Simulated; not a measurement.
CdHClO (distorted cell), a single point

Run with an electronic-structure code through its Python package.

Script `scf.py`:
```python
# -*- coding: utf-8 -*-
"""Self-consistent field of CdHClO at the given structure, distorted."""

import itertools

import dft as az
import numpy as np

SETTINGS = {
    "mixing_beta": 0.2,
    "kmesh": (2, 2, 1),
    "functional": "r2SCAN",
    "ecut": 550,
    "filling": "fixed",
}


def main():
    structure = (
        az.Lattice.from_parameters(3.6648, 3.6648, 10.2305, alpha=90.0, beta=90.0, gamma=120.0)
        .atom("Cd", (0.32191, 0.66131, 0.99743))
        .atom("Cd", (0.68156, 0.34765, 0.51563))
        .atom("H", (0.98598, 0.99625, 0.18577))
        .atom("H", (0.0143, 0.99918, 0.67708))
        .atom("Cl", (0.31649, 0.64862, 0.33344))
        .atom("Cl", (0.6489, 0.32136, 0.84511))
        .atom("O", (0.99286, 0.00842, 0.08434))
        .atom("O", (0.97543, 0.9891, 0.58454))
    )

    # the calculation
    setup = structure.calculation()
    setup = setup.mixing("msr1", ndim=8, beta=SETTINGS["mixing_beta"])
    setup = setup.kpoints(*SETTINGS["kmesh"], center="monkhorst-pack").functional(SETTINGS["functional"])
    setup = setup.basis(SETTINGS["ecut"])
    setup = setup.scf(self_checks="high").occupations(SETTINGS["filling"])
    setup = setup.compute(stress=True, density=True, density_of_states={"energy_step": 0.1, "projected": True})
    res = setup.run(threads=1, pin="off")
    r = res.report

    energy = r["free_energy_ev"]
    print("CdHClO: {:.6f} eV = {:.6f} Ry = {:.6f} Ha".format(energy, energy / 13.605693, energy / 27.211386))
    print("Fermi level {:.4f} eV, {} k-points, {} symmetry operations".format(r["fermi_energy_ev"], r["n_kpoints"], r["n_symmetry_ops"]))

    # the stress is positive in compression
    print("pressure by term (GPa)")
    for term, tensor in r["stress_terms_gpa"].items():
        if np.any(tensor):
            print(f"  {term:28s} {np.trace(np.array(tensor)) / 3:12.3f}")
    print(f"  {'total':28s} {np.trace(np.array(r['stress_gpa'])) / 3:12.3f}")

    # valence electrons inside a sphere about each atom
    rho = res.density()
    total = sum(channel.density_e_per_ang3 for channel in rho.channels[:2])
    grid_cell = np.asarray(rho.fft_grid_basis) @ res.lattice.cell_ang
    mesh = np.stack(np.meshgrid(*[np.arange(n) / n for n in rho.dims], indexing="ij"), axis=-1)
    for site in res.lattice.sites:
        offset = mesh - site.position_ang @ np.linalg.inv(grid_cell)
        offset -= offset.round()
        distance = np.min([np.linalg.norm((offset + shift) @ grid_cell, axis=-1) for shift in itertools.product((-1, 0, 1), repeat=3)], axis=0)
        inside = [total[distance < radius].sum() * rho.cell_volume_ang3 / total.size for radius in (0.8, 1.0, 1.2)]
        print(site.symbol, "electrons within 0.8, 1.0, 1.2 A:", np.round(inside, 2))

    print(setup.to_yaml())

    # first and second moments of the projected d states
    dos = res.density_of_states()
    energy = np.asarray(dos.energies_ev) - dos.fermi_ev
    window = (energy > -12) & (energy < 3)
    for index, site in enumerate(res.projected_density_of_states().sites):
        for shell in site.shells:
            if shell.l == 2:
                g = sum(np.sum(part.g_bin_mean_per_ev, axis=0) for part in shell.curves)[window]
                if g.sum() > 1e-6:
                    centre = (g * energy[window]).sum() / g.sum()
                    width = np.sqrt((g * (energy[window] - centre) ** 2).sum() / g.sum())
                    print(f"site {index} {site.species} {shell.label}: centre {centre:.3f} eV, rms width {width:.3f} eV")


if __name__ == "__main__":
    main()
```

```console
$ python scf.py
CdHClO: -19877.478791 eV = -1460.967757 Ry = -730.483879 Ha
Fermi level 5.1349 eV, 2 k-points, 1 symmetry operations
pressure by term (GPa)
  kinetic                          1536.932
  hartree                          1918.315
  ewald                           -2701.816
  local_pseudopotential               4.396
  nonlocal_pseudopotential         -550.144
  augmentation                       94.431
  nlcc                              -40.051
  xc                               -262.318
  augmentation_tail                   0.002
  scf_correction                      0.001
  pulay_correction                    0.059
  total                              -0.193
Cd electrons within 0.8, 1.0, 1.2 A: [14.74 16.79 17.84]
Cd electrons within 0.8, 1.0, 1.2 A: [14.72 16.79 17.84]
H electrons within 0.8, 1.0, 1.2 A: [1.43 2.52 4.16]
H electrons within 0.8, 1.0, 1.2 A: [1.71 3.12 4.65]
Cl electrons within 0.8, 1.0, 1.2 A: [3.08 4.66 5.84]
Cl electrons within 0.8, 1.0, 1.2 A: [3.09 4.7  5.89]
O electrons within 0.8, 1.0, 1.2 A: [4.92 6.04 6.86]
O electrons within 0.8, 1.0, 1.2 A: [5.   6.15 6.99]
crystal:
  lattice:
    a: 3.6648
    b: 3.6648
    c: 10.2305
    alpha: 90.0
    beta: 90.0
    gamma: 120.0
  atoms:
    - { symbol: Cd, position: [0.32191, 0.66131, 0.99743] }
    - { symbol: Cd, position: [0.68156, 0.34765, 0.51563] }
    - { symbol: H, position: [0.98598, 0.99625, 0.18577] }
    - { symbol: H, position: [0.0143, 0.99918, 0.67708] }
    - { symbol: Cl, position: [0.31649, 0.64862, 0.33344] }
    - { symbol: Cl, position: [0.6489, 0.32136, 0.84511] }
    - { symbol: O, position: [0.99286, 0.00842, 0.08434] }
    - { symbol: O, position: [0.97543, 0.9891, 0.58454] }
basis:
  ecutwfc: 550.0
kpoints:
  mp_grid:
    grid: [2, 2, 1]
    shift: [0.5, 0.5, 0.0]
hamiltonian:
  xc: r2scan
scf:
  self_checks: high
  mixing:
    algorithm: msr1
    beta: 0.2
    ndim: 8
  occupations:
    method: fixed
output:
  write_density: true
  dos:
    de: 0.1
    projected: true
  stress: true

site 0 Cd 4D: centre -5.904 eV, rms width 1.222 eV
site 1 Cd 4D: centre -6.221 eV, rms width 1.211 eV
```

Reading the output:
- The settings weren't tested for convergence.
- Semilocal gaps usually lie well under measured ones.
- The Fermi level of a run with fixed occupations marks the highest occupied state on its mesh, not mid-gap.
- The k-point mesh is coarse, and energy and stress weren't tested for convergence.
- The zero of the levels is a convention of the potentials, so an absolute Fermi energy is no work function.
- Projections exist only for the shells that the potentials hold, some of them semicore, and samples at single energies can miss narrow peaks.
- Pressure is positive in compression.
- The crystal has a gap of about 4.60 eV on the mesh; bins of finite width blur the band edges.
- Densities and potentials on the grid are those of the valence electrons, and inside the cores they hang on the potentials used.
- The cell is a database structure, distorted on purpose.
- The density of states is complete only as far up as bands were computed.
- A band centre counts only the states inside the window taken.
- It ran for 11 s on 1 thread of Arm Neoverse V2, with other jobs on the host, peak memory 0.68 GiB.

(A comment or docstring line of the script was reworded after the run, the code is as it ran; lines on the test bed's own set-up are left out of the output.)
